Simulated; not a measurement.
# GeH7NO (built from SMILES N.[OH][GeH3]): search for a transition state

Is there a first-order saddle for this four-centre ligand exchange, which should form Ge1–N7, O2–H6 and break Ge1–O2, H6–N7, and which two structures does it connect?

Program: an electronic-structure code, Gaussian basis. Level of theory: PBE0-D4, def2-SVP first, then def2-TZVP. These are calculated values, not measurements.

31 further runs of the same task are left out: 31 set aside as unsound or not needed.

## Step 1: The system as given

The guess: 10 atoms, charge 0, spin multiplicity 1.

Atoms are counted from 1 here; the program's logs count them from 0.

Bond lengths: Ge1–O2 2.178 Å, Ge1–H3 1.552 Å, Ge1–H4 1.503 Å, Ge1–H5 1.493 Å, Ge1–N7 2.228 Å, O2–H8 0.954 Å, N7–H9 1.010 Å, N7–H10 1.010 Å. Angles: O2–Ge1–H3 159.3°, O2–Ge1–H4 88.5°, O2–Ge1–H5 81.9°, O2–Ge1–N7 67.6°, H3–Ge1–H4 104.0°, H3–Ge1–H5 104.7°, H3–Ge1–N7 92.0°, H4–Ge1–H5 121.0°, H4–Ge1–N7 114.2°, H5–Ge1–N7 115.0°, Ge1–O2–H8 125.0°, Ge1–N7–H9 116.7°, Ge1–N7–H10 114.9°, H9–N7–H10 109.6°.

As a file:

```xyz
10
GeH7NO
Ge   -0.4914    0.3940   -0.8768
O     0.0051    1.1304    1.1119
H    -0.4646   -0.5087   -2.1394
H    -1.9418    0.4294   -0.4850
H     0.2257    1.6376   -1.2855
H     0.5973    0.0002    1.0963
N     0.7323   -1.0606    0.2861
H    -0.5968    1.1558    1.8521
H     0.2858   -1.9314    0.5367
H     1.6484   -1.2468   -0.0965
```

Distances that are to change: Ge1–N7 2.23 Å, O2–H6 1.28 Å, Ge1–O2 2.18 Å, H6–N7 1.34 Å.

## Step 2: Constrained relaxation of the guess

Input file hold/in.yaml:

```yaml
crystal:
  periodic: [false, false, false]
  atoms:
    - {symbol: Ge, position_ang: [-0.491400, 0.394000, -0.876800]}
    - {symbol: O, position_ang: [0.005100, 1.130400, 1.111900]}
    - {symbol: H, position_ang: [-0.464600, -0.508700, -2.139400]}
    - {symbol: H, position_ang: [-1.941800, 0.429400, -0.485000]}
    - {symbol: H, position_ang: [0.225700, 1.637600, -1.285500]}
    - {symbol: H, position_ang: [0.597300, 0.000200, 1.096300]}
    - {symbol: N, position_ang: [0.732300, -1.060600, 0.286100]}
    - {symbol: H, position_ang: [-0.596800, 1.155800, 1.852100]}
    - {symbol: H, position_ang: [0.285800, -1.931400, 0.536700]}
    - {symbol: H, position_ang: [1.648400, -1.246800, -0.096500]}
basis:
  gaussian: {orbitals: def2-SVP}
hamiltonian: {xc: pbe0, dispersion: d4}
relax: {f_tol: 0.08, max_steps: 120, escape_saddle: false, constraints: [{distance: [0, 6]}, {distance: [1, 5]}, {distance: [0, 1]}, {distance: [5, 6]}]}
```

The command line of these runs was not kept.

Further steps of the session: Saddle search in the small basis; Saddle search in triple zeta; Vibrations at the point found; Relaxing after a step of 0.30 Å one way along the mode; Relaxing after a step of 0.30 Å the other way along the mode.

What does the calculation give? Wanted: imaginary mode; barrier from the start side; barrier from the end side; energy of the step; pairs that change; zero-point energy at the saddle.

As calculated:

| quantity | value |
| --- | --- |
| imaginary mode | 708i cm⁻¹ |
| barrier from the start side | 27.2 kcal/mol |
| barrier from the end side | 24.3 kcal/mol |
| energy of the step | +3.0 kcal/mol |
| pairs that change | Ge1–N7 formed, O2–H6 formed, Ge1–O2 broken, H6–N7 broken |
| zero-point energy at the saddle | 1.951 eV |

**Reading.** One imaginary mode, 708i cm⁻¹, makes this a first-order saddle. The two relaxations end on the structures that were planned. At PBE0-D4/def2-TZVP the electronic barrier is 27.2 kcal/mol, about 46 kT at 298 K, and the step runs 3.0 kcal/mol uphill. A step off the saddle overshot and began above it in energy, so the link to its end is likely but not proven. Lower complexes than these ends may exist.

Run times: 135 of the runs behind this (inputs of 3 to 10 atoms) took 0.1 to 78 s of wall time each (median 1.6 s), on 4 threads (processor not recorded). Of these: PBE0-D4/def2-TZVP relaxation (4 runs, 3 to 7 atoms), 0.6 to 16 s each; PBE0-D4/def2-SVP (10 atoms), 6.5 s; PBE0-D4/def2-TZVP vibrational analysis (7 runs, 3 to 10 atoms), 0.55 to 76 s each; PBE0-D4/def2-TZVP (2 runs, 10 atoms), 30 to 33 s each. Each time covers all that its run computed. The program was a development build.
